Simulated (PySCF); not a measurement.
# FeF6 (-2): ligand-field states, part 2 of 3

PySCF 2.14.0. Atoms count from 0.

## 5. Ligand-field states: state-averaged CASSCF (polar angle and twist at [54.7356, 45]°) in water

The job: settings as JSON, then the geometry in Å.

```
{"job": {"kind": "lf", "basis": {"metal": "x2c-TZVPall", "ligand": "x2c-SVPall"}, "nevpt": true, "solvent": "water", "reuse": true}, "charge": -2, "metal": "Fe", "open_shell": "d4"}
Fe     0.000000     0.000000     0.000000
F      1.421939    -0.588986     1.088306
F     -0.200892     1.525929     1.088306
F     -1.221047    -0.936942     1.088306
F      1.421939     0.588986    -1.088306
F     -1.221047     0.936942    -1.088306
F     -0.200892    -1.525929    -1.088306
```

With the program's defaults for keys left out, this is: state-averaged CASSCF of the metal d shell, SC-NEVPT2 on the averaged canonical orbitals, state-interaction spin-orbit coupling.

The log of the run:

```text
basis functions 132, electrons 82, active (4e, 5o)
start from the orbitals of the previous structure
stage 1: DIIS on the effective Fock matrix, level shift 0.30
cycle   1  E = -1866.4777753114  dE = -1.866e+03  max|g| = 1.561e+00
cycle   2  E = -1867.0363530387  dE = -5.586e-01  max|g| = 8.745e-01
cycle   3  E = -1867.1105188960  dE = -7.417e-02  max|g| = 1.313e+00
cycle   4  E = -1867.9155571359  dE = -8.050e-01  max|g| = 3.917e-01
cycle   5  E = -1867.7795448392  dE =  1.360e-01  max|g| = 3.654e-01
cycle   6  E = -1866.2619729407  dE =  1.518e+00  max|g| = 1.485e+00
cycle   7  E = -1862.7314186256  dE =  3.531e+00  max|g| = 2.470e+00
cycle   8  E = -1859.8269828164  dE =  2.904e+00  max|g| = 3.151e+00
cycle   9  E = -1859.8130843577  dE =  1.390e-02  max|g| = 3.292e+00
cycle  10  E = -1860.3754855858  dE = -5.624e-01  max|g| = 3.138e+00
cycle  11  E = -1860.8651406409  dE = -4.897e-01  max|g| = 2.953e+00
cycle  12  E = -1861.2060403133  dE = -3.409e-01  max|g| = 2.869e+00
cycle  13  E = -1861.4823082408  dE = -2.763e-01  max|g| = 2.806e+00
cycle  14  E = -1861.9423256208  dE = -4.600e-01  max|g| = 2.645e+00
cycle  15  E = -1862.2874735335  dE = -3.451e-01  max|g| = 2.531e+00
stage 2: quasi-Newton rotations from the point of smallest gradient
cycle  17  E = -1867.9166070523  dE = -1.371e-01  max|g| = 4.474e-01
cycle  18  E = -1868.0262528641  dE = -1.096e-01  max|g| = 2.256e-01
cycle  20  E = -1868.0333603030  dE = -7.107e-03  max|g| = 2.685e-01
cycle  21  E = -1868.0755567340  dE = -4.220e-02  max|g| = 2.856e-02
cycle  22  E = -1868.0766897897  dE = -1.133e-03  max|g| = 5.956e-03
cycle  23  E = -1868.0768311153  dE = -1.413e-04  max|g| = 3.726e-03
cycle  24  E = -1868.0768690269  dE = -3.791e-05  max|g| = 7.499e-04
cycle  25  E = -1868.0768714366  dE = -2.410e-06  max|g| = 4.007e-04
cycle  26  E = -1868.0768719969  dE = -5.603e-07  max|g| = 1.771e-04
cycle  27  E = -1868.0768720336  dE = -3.671e-08  max|g| = 3.431e-05
cycle  28  E = -1868.0768720388  dE = -5.176e-09  max|g| = 1.405e-05
cycle  29  E = -1868.0768720400  dE = -1.202e-09  max|g| = 1.002e-05
cycle  30  E = -1868.0768720401  dE = -1.000e-10  max|g| = 3.906e-06
converged average energy = -1868.0768720401

 mult deg   label        CASSCF/cm-1   NEVPT2/cm-1
   3   1   3A2                 0.0           0.0
   5   2   5E             -10764.1         573.5
   3   2   3E                359.7        1130.8
   1   2   1E              12188.0       12246.4
   1   1   1A1             12850.3       13614.1
   1   2   1E              13940.1       15758.7
   3   2   3E              10805.9       21389.9
   3   2   3E              13797.5       23849.0
   1   1   1A1             20411.9       24193.7
   3   1   3A2             14137.0       24491.1
   3   1   3A1             14599.2       24571.5
   3   2   3E              14971.3       25351.3
   3   1   3A1             16980.8       26266.3
   3   1   3A2             16963.7       27157.7
   5   2   5E               7324.3       27342.5
   5   1   5A1              7975.4       28453.8
   3   2   3E              20002.9       28978.3
   1   1   1A1             23120.8       32783.9
   1   2   1E              23595.9       33474.7
   1   1   1A2             23206.9       33760.4
   1   2   1E              25697.5       35437.5
   1   1   1A2             26308.4       36529.8
   1   2   1E              29736.5       37058.5
   3   1   3A2             26908.6       40804.3
   3   2   3E              27321.2       41486.3
   3   2   3E              27993.4       44304.0
   3   1   3A2             28186.3       45198.9
   3   2   3E              28406.0       45602.1
   3   1   3A1             28868.2       45809.1
   3   2   3E              34613.7       46646.1
   3   1   3A1             34786.6       47474.9
   3   1   3A1             36180.9       48873.8
   3   2   3E              35851.6       49547.7
   1   1   1A1             48826.4       52016.0
   3   2   3E              36798.8       52178.2
   1   1   1A2             43792.1       52630.5
   1   2   1E              43673.5       52947.9
   1   2   1E              44210.2       53891.4
   1   1   1A1             44656.6       54554.2
   1   1   1A1             41206.5       55077.3
   1   2   1E              37940.5       55492.1
   1   2   1E              40151.7       55612.8
   1   1   1A1             38674.7       56483.1
   3   1   3A2             41647.6       59346.3
   3   2   3E              41591.2       59535.6
   3   2   3E              54341.1       63256.2
   1   2   1E              50964.0       63283.0
   1   1   1A1             51102.3       63482.3
   3   1   3A2             55074.3       64566.6
   1   1   1A2             52650.4       66059.1
   1   2   1E              52343.7       67808.7
   1   1   1A2             53225.5       68122.9
   3   1   3A2             62884.8       73026.5
   3   2   3E              62973.2       73325.2
   3   1   3A2             63488.8       73736.5
   1   2   1E              66900.3       76328.6
   1   1   1A2             65137.0       77941.3
   1   2   1E              65511.1       78034.2
   3   1   3A1             66369.7       80505.8
   3   2   3E              66595.1       80550.3

spin-orbit levels / cm-1
      0.00  x1  3A2 0.65 5E 0.24 3E 0.10
     76.75  x1  3A2 0.73 5E 0.24 3E 0.03
     76.77  x1  3A2 0.73 5E 0.24 3E 0.03
    592.39  x1  5E 0.67 3E 0.33
    725.22  x1  5E 0.78 3E 0.20
    725.25  x1  5E 0.78 3E 0.20
    733.61  x1  5E 0.68 3E 0.21 3A2 0.11
    838.77  x1  5E 0.88 3E 0.12
    838.80  x1  5E 0.88 3E 0.12
    951.45  x1  5E 1.00
   1141.91  x1  5E 0.76 3A2 0.23
   1179.46  x1  5E 0.75 3A2 0.24
   1179.49  x1  5E 0.75 3A2 0.24
   1661.24  x1  3E 0.67 5E 0.32
   1668.63  x1  3E 0.67 5E 0.33
   1737.14  x1  3E 0.80 5E 0.19
   1737.16  x1  3E 0.80 5E 0.19
   1826.70  x1  3E 0.84 5E 0.16
   1826.74  x1  3E 0.84 5E 0.16
  12601.10  x2  1E 0.99
  13963.10  x1  1A1 0.99
  16106.94  x2  1E 1.00
  21752.63  x2  3E 1.00
  21758.31  x1  3E 1.00
  21771.19  x2  3E 1.00
  21776.35  x1  3E 1.00
  23693.84  x1  3E 0.76 1A1 0.12 3A2 0.11
  23916.74  x1  3E 0.98
  24102.48  x1  3E 0.88 3A2 0.10
  24102.52  x1  3E 0.88 3A2 0.10
```

It took 10 s on 1 thread of Arm Neoverse V1, shared host; peak memory 0.33 GiB.

Warnings kept with the result: strongly covalent, metal-shell active space is small for this complex.

Key values:

```csv
quantity,value
spin-orbit constant ζ,434 cm⁻¹
```

Powder susceptibility:

```csv
T (K),χT (cm³ K/mol),μ(eff)
2,0.058,0.68
20,0.577,2.15
100,1.441,3.40
300,1.727,3.72
```

## 6. Ligand-field states: state-averaged CASSCF (polar angle and twist at [52, 30]°) in water

The job: settings as JSON, then the geometry in Å.

```
{"job": {"kind": "lf", "basis": {"metal": "x2c-TZVPall", "ligand": "x2c-SVPall"}, "nevpt": true, "solvent": "water", "reuse": true}, "charge": -2, "metal": "Fe", "open_shell": "d4"}
Fe     0.000000     0.000000     0.000000
F      1.434786    -0.384450     1.160522
F     -0.384450     1.434786     1.160522
F     -1.050337    -1.050337     1.160522
F      1.434786     0.384450    -1.160522
F     -1.050337     1.050337    -1.160522
F     -0.384450    -1.434786    -1.160522
```

Level: state-averaged CASSCF of the metal d shell, SC-NEVPT2 on the averaged canonical orbitals, state-interaction spin-orbit coupling.

The log of the run:

```text
basis functions 132, electrons 82, active (4e, 5o)
start from the orbitals of the previous structure
stage 1: DIIS on the effective Fock matrix, level shift 0.30
cycle   1  E = -1866.7706293595  dE = -1.867e+03  max|g| = 1.475e+00
cycle   2  E = -1867.1598806927  dE = -3.893e-01  max|g| = 1.090e+00
cycle   3  E = -1867.1248484889  dE =  3.503e-02  max|g| = 1.299e+00
cycle   4  E = -1867.8812569159  dE = -7.564e-01  max|g| = 4.146e-01
cycle   5  E = -1866.7683307907  dE =  1.113e+00  max|g| = 1.319e+00
cycle   6  E = -1863.5238872382  dE =  3.244e+00  max|g| = 2.632e+00
cycle   7  E = -1861.4209460378  dE =  2.103e+00  max|g| = 2.935e+00
cycle   8  E = -1860.5986562617  dE =  8.223e-01  max|g| = 3.079e+00
cycle   9  E = -1860.1642769886  dE =  4.344e-01  max|g| = 3.096e+00
cycle  10  E = -1859.9269207500  dE =  2.374e-01  max|g| = 3.076e+00
cycle  11  E = -1860.2107613709  dE = -2.838e-01  max|g| = 2.896e+00
cycle  12  E = -1860.6830512775  dE = -4.723e-01  max|g| = 3.105e+00
cycle  13  E = -1861.1018935974  dE = -4.188e-01  max|g| = 3.104e+00
cycle  14  E = -1861.5804057213  dE = -4.785e-01  max|g| = 2.989e+00
cycle  15  E = -1863.9408528946  dE = -2.360e+00  max|g| = 2.016e+00
stage 2: quasi-Newton rotations from the point of smallest gradient
cycle  18  E = -1868.0003252166  dE = -1.191e-01  max|g| = 1.762e-01
cycle  20  E = -1868.0405958832  dE = -4.027e-02  max|g| = 1.081e-01
cycle  21  E = -1868.0509243457  dE = -1.033e-02  max|g| = 7.797e-02
cycle  22  E = -1868.0608015721  dE = -9.877e-03  max|g| = 2.174e-02
cycle  23  E = -1868.0615894605  dE = -7.879e-04  max|g| = 1.268e-02
cycle  24  E = -1868.0618980693  dE = -3.086e-04  max|g| = 2.790e-03
cycle  25  E = -1868.0619128204  dE = -1.475e-05  max|g| = 1.422e-03
cycle  26  E = -1868.0619245677  dE = -1.175e-05  max|g| = 5.273e-04
cycle  27  E = -1868.0619248437  dE = -2.760e-07  max|g| = 5.540e-04
cycle  28  E = -1868.0619261220  dE = -1.278e-06  max|g| = 1.945e-04
cycle  29  E = -1868.0619261646  dE = -4.259e-08  max|g| = 1.367e-04
cycle  30  E = -1868.0619262531  dE = -8.855e-08  max|g| = 2.678e-05
cycle  31  E = -1868.0619262528  dE =  2.708e-10  max|g| = 2.875e-05
cycle  32  E = -1868.0619262567  dE = -3.818e-09  max|g| = 5.334e-06
converged average energy = -1868.0619262567

 mult deg   label        CASSCF/cm-1   NEVPT2/cm-1
   5   2   5E                  0.0           0.0
   3   1   3A2             11544.9          67.9
   3   2   3E              12812.1        3869.5
   1   2   1E              22611.2       11198.0
   1   1   1A1             24817.5       14191.8
   1   2   1E              26295.7       18458.3
   3   2   3E              21643.8       20573.1
   3   2   3E              23856.7       22359.6
   3   1   3A1             24614.4       22702.3
   5   2   5E              15865.7       23465.1
   3   1   3A2             24699.5       23560.2
   3   2   3E              25862.8       24826.9
   3   1   3A1             27344.7       24890.0
   3   1   3A2             27286.3       25825.1
   5   1   5A1             17326.3       26489.3
   3   2   3E              29763.3       27695.4
   1   1   1A1             32497.6       29021.5
   1   1   1A1             33340.3       29597.6
   1   1   1A2             33071.1       31522.6
   1   2   1E              34026.2       32041.3
   1   2   1E              36576.4       34564.8
   1   2   1E              39819.7       35831.8
   3   2   3E              35532.3       37767.2
   1   1   1A2             38479.0       38226.7
   3   1   3A2             36129.4       38433.9
   3   1   3A2             36951.2       41708.8
   3   2   3E              38340.6       41830.2
   3   2   3E              37306.8       43353.8
   3   1   3A1             45866.3       43654.9
   3   2   3E              42470.7       45100.8
   3   1   3A1             39705.0       45536.1
   3   2   3E              44087.7       45658.7
   3   2   3E              46271.0       47956.4
   3   1   3A1             44516.2       48711.0
   1   2   1E              46251.5       50211.9
   1   2   1E              51677.8       50674.4
   1   2   1E              48905.0       51714.9
   1   1   1A2             53111.9       51857.3
   1   1   1A1             50233.5       52765.4
   1   1   1A1             59246.9       52869.4
   1   1   1A1             55537.7       53107.5
   1   1   1A1             48328.3       53399.3
   1   2   1E              54804.8       55020.9
   3   1   3A2             49336.2       55663.7
   3   2   3E              49828.5       55772.8
   1   2   1E              57371.2       58070.5
   3   2   3E              62928.4       59174.7
   1   1   1A1             59843.1       61271.3
   1   1   1A2             61378.9       61795.2
   1   2   1E              61402.0       62752.7
   3   1   3A2             65649.3       63557.9
   1   1   1A2             62989.8       65793.5
   3   1   3A2             70516.3       67335.6
   3   2   3E              69950.7       68350.3
   3   1   3A2             72149.2       70194.3
   1   1   1A2             71694.2       70933.5
   1   2   1E              74333.0       72350.3
   3   1   3A1             72179.6       73660.6
   1   2   1E              76217.4       74514.0
   3   2   3E              75860.4       76040.5

spin-orbit levels / cm-1
      0.00  x1  5E 0.57 3A2 0.42
      0.02  x1  5E 0.57 3A2 0.42
      9.56  x1  5E 0.55 3A2 0.44
    424.69  x1  5E 0.99
    452.70  x2  5E 0.99
    504.61  x2  5E 0.99
    545.53  x1  5E 0.99
    551.49  x1  5E 0.99
    937.70  x1  3A2 0.55 5E 0.45
    975.12  x1  3A2 0.57 5E 0.43
    975.15  x1  3A2 0.57 5E 0.43
   4198.38  x1  3E 0.98
   4203.60  x1  3E 0.98
   4407.68  x2  3E 0.99
   4596.37  x1  3E 0.99
   4596.39  x1  3E 0.99
  11678.92  x2  1E 0.99
  14669.77  x1  1A1 0.99
  18899.88  x1  1E 0.98
  18899.89  x1  1E 0.98
  21048.74  x2  3E 1.00
  21075.77  x2  3E 0.99
  21082.65  x1  3E 1.00
  21096.13  x1  3E 1.00
  22457.45  x1  3E 0.84 5E 0.11 3A2 0.03
  22481.63  x1  3E 0.85 5E 0.12
  22717.78  x1  3E 0.86 5E 0.09
  22717.80  x1  3E 0.86 5E 0.09
  22973.19  x1  3E 0.71 3A1 0.17 5E 0.10
  22973.28  x1  3E 0.71 3A1 0.17 5E 0.10
```

Run time: 10 s. Hardware: 1 thread of Arm Neoverse V1, shared host; peak memory 0.34 GiB.

Warnings kept with the result: strongly covalent, metal-shell active space is small for this complex.

From this job:

```csv
quantity,value
spin-orbit constant ζ,431 cm⁻¹
```

Powder susceptibility:

```csv
T (K),χT (cm³ K/mol),μ(eff)
2,1.130,3.01
20,1.619,3.60
100,1.742,3.73
300,2.115,4.11
```

## 7. Ligand-field states: state-averaged CASSCF (polar angle and twist at [50, 15]°) in water

The job: settings as JSON, then the geometry in Å.

```
{"job": {"kind": "lf", "basis": {"metal": "x2c-TZVPall", "ligand": "x2c-SVPall"}, "nevpt": true, "solvent": "water", "reuse": true}, "charge": -2, "metal": "Fe", "open_shell": "d4"}
Fe     0.000000     0.000000     0.000000
F      1.431640    -0.188479     1.211655
F     -0.552592     1.334076     1.211655
F     -0.879048    -1.145597     1.211655
F      1.431640     0.188479    -1.211655
F     -0.879048     1.145597    -1.211655
F     -0.552592    -1.334076    -1.211655
```

With the program's defaults for keys left out, this is: state-averaged CASSCF of the metal d shell, SC-NEVPT2 on the averaged canonical orbitals, state-interaction spin-orbit coupling.

The log of the run:

```text
basis functions 132, electrons 82, active (4e, 5o)
start from the orbitals of the previous structure
stage 1: DIIS on the effective Fock matrix, level shift 0.30
cycle   1  E = -1866.9441002408  dE = -1.867e+03  max|g| = 1.448e+00
cycle   2  E = -1867.5936596893  dE = -6.496e-01  max|g| = 7.126e-01
cycle   3  E = -1867.5521656463  dE =  4.149e-02  max|g| = 9.249e-01
cycle   4  E = -1867.9253650582  dE = -3.732e-01  max|g| = 1.379e-01
cycle   5  E = -1868.0142265556  dE = -8.886e-02  max|g| = 1.590e-01
cycle   6  E = -1867.8831992466  dE =  1.310e-01  max|g| = 3.565e-01
cycle   7  E = -1867.3017534084  dE =  5.814e-01  max|g| = 8.675e-01
cycle   8  E = -1866.6125115698  dE =  6.892e-01  max|g| = 1.392e+00
cycle   9  E = -1865.2062658363  dE =  1.406e+00  max|g| = 1.684e+00
cycle  10  E = -1863.0486085794  dE =  2.158e+00  max|g| = 2.160e+00
cycle  11  E = -1860.8500046213  dE =  2.199e+00  max|g| = 2.328e+00
cycle  12  E = -1859.8786549147  dE =  9.713e-01  max|g| = 2.971e+00
cycle  13  E = -1859.6632515327  dE =  2.154e-01  max|g| = 3.138e+00
cycle  14  E = -1859.9097185569  dE = -2.465e-01  max|g| = 3.059e+00
cycle  15  E = -1860.5318457111  dE = -6.221e-01  max|g| = 2.968e+00
stage 2: quasi-Newton rotations from the point of smallest gradient
cycle  17  E = -1868.0118433084  dE = -8.648e-02  max|g| = 1.535e-01
cycle  18  E = -1868.0345887942  dE = -2.275e-02  max|g| = 1.146e-01
cycle  19  E = -1868.0429378425  dE = -8.349e-03  max|g| = 7.172e-02
cycle  20  E = -1868.0474661471  dE = -4.528e-03  max|g| = 1.304e-02
cycle  21  E = -1868.0477312841  dE = -2.651e-04  max|g| = 2.114e-03
cycle  22  E = -1868.0477486821  dE = -1.740e-05  max|g| = 7.105e-04
cycle  23  E = -1868.0477509262  dE = -2.244e-06  max|g| = 3.005e-04
cycle  24  E = -1868.0477510587  dE = -1.325e-07  max|g| = 6.390e-05
cycle  25  E = -1868.0477510698  dE = -1.111e-08  max|g| = 1.463e-05
cycle  26  E = -1868.0477510708  dE = -9.509e-10  max|g| = 7.984e-06
converged average energy = -1868.0477510708

 mult deg   label        CASSCF/cm-1   NEVPT2/cm-1
   5   2   5E                  0.0           0.0
   3   1   3A2             12413.6        1068.2
   3   2   3E              15627.5        8627.6
   1   2   1E              22129.2       10543.0
   1   1   1A1             24891.8       13000.7
   5   2   5E              13459.1       19808.4
   3   2   3E              21646.2       20122.4
   3   2   3E              22723.6       21272.9
   3   1   3A1             23737.9       21316.2
   3   1   3A2             23777.1       21696.0
   3   2   3E              25605.7       23312.3
   3   1   3A1             26842.3       23755.5
   1   2   1E              28964.8       23830.0
   3   1   3A2             26837.0       24404.0
   5   1   5A1             15918.7       24973.9
   3   2   3E              27740.0       26685.9
   1   1   1A1             31810.5       29518.4
   1   1   1A2             31939.6       29653.1
   1   2   1E              33172.8       30118.3
   1   2   1E              37042.4       32667.3
   3   2   3E              34518.6       36185.7
   1   2   1E              38437.3       36386.0
   1   1   1A1             38028.0       36455.4
   3   1   3A2             34844.0       38774.7
   3   2   3E              37513.5       39090.3
   3   1   3A2             36119.5       39249.9
   3   2   3E              35223.8       40243.7
   3   2   3E              38348.8       40982.7
   1   1   1A2             41296.5       41720.0
   3   2   3E              41039.2       43173.8
   3   1   3A1             39169.8       43303.4
   1   2   1E              44488.3       45209.6
   3   1   3A1             46273.0       45803.8
   3   2   3E              45265.0       46009.1
   3   1   3A1             42654.5       46560.2
   1   2   1E              46433.1       48098.9
   1   2   1E              49250.2       49246.3
   1   1   1A1             46799.8       49842.2
   3   1   3A2             44528.8       50087.9
   1   1   1A2             49734.0       50357.4
   1   1   1A1             48255.6       50902.2
   1   1   1A1             53871.7       52145.3
   3   2   3E              47833.4       52757.8
   1   2   1E              50607.5       53195.8
   1   2   1E              56004.1       53970.5
   1   1   1A1             57693.5       56479.9
   3   2   3E              61366.7       56827.5
   1   1   1A2             59561.3       58392.8
   1   1   1A1             60158.8       59212.0
   1   2   1E              59415.4       59374.4
   3   2   3E              65287.8       61801.8
   1   1   1A2             61666.0       62850.4
   3   1   3A2             67944.8       62950.7
   3   1   3A2             65130.5       63217.6
   1   1   1A2             68081.8       64784.0
   3   1   3A2             69934.8       66492.6
   3   1   3A1             67053.6       66605.8
   1   2   1E              72435.8       68346.7
   1   1   1A1             69968.2       70053.5
   1   2   1E              74886.8       72084.5

spin-orbit levels / cm-1
      0.00  x2  5E 0.89 3A2 0.11
     59.40  x1  5E 0.88 3A2 0.12
    244.31  x1  5E 1.00
    303.97  x2  5E 0.99
    399.55  x2  5E 1.00
    487.86  x1  5E 1.00
    487.98  x1  5E 1.00
   1524.76  x1  3A2 0.88 5E 0.12
   1587.58  x1  3A2 0.88 5E 0.12
   1587.59  x1  3A2 0.88 5E 0.12
   8713.03  x1  3E 0.99
   8722.17  x1  3E 1.00
   8966.56  x2  3E 1.00
   9175.68  x1  3E 0.97
   9175.70  x1  3E 0.97
  10888.13  x2  1E 0.97
  13350.29  x1  1A1 0.99
  19624.68  x1  5E 0.92 3E 0.04
  19625.77  x1  5E 0.92 3E 0.04
  19873.35  x1  5E 0.94 3E 0.04
  19873.38  x1  5E 0.94 3E 0.04
  20063.71  x1  5E 0.93 3E 0.03
  20063.73  x1  5E 0.93 3E 0.03
  20195.28  x1  5E 0.90 3A1 0.08
  20216.50  x1  5E 0.93 3A2 0.06
  20301.58  x2  5E 0.85 3A1 0.07 3A2 0.05
  20433.96  x1  3E 0.94 5E 0.05
  20433.98  x1  3E 0.94 5E 0.05
  20451.36  x1  3E 0.96 5E 0.03
  20451.39  x1  3E 0.96 5E 0.03
```

It took 11 s on 1 thread of Arm Neoverse V1, shared host; peak memory 0.34 GiB.

Warnings kept with the result: strongly covalent, metal-shell active space is small for this complex.

From this job:

```csv
quantity,value
spin-orbit constant ζ,428 cm⁻¹
```

Powder susceptibility:

```csv
T (K),χT (cm³ K/mol),μ(eff)
2,1.268,3.18
20,1.596,3.57
100,2.080,4.08
300,2.521,4.49
```

[end of part 2 of 3]
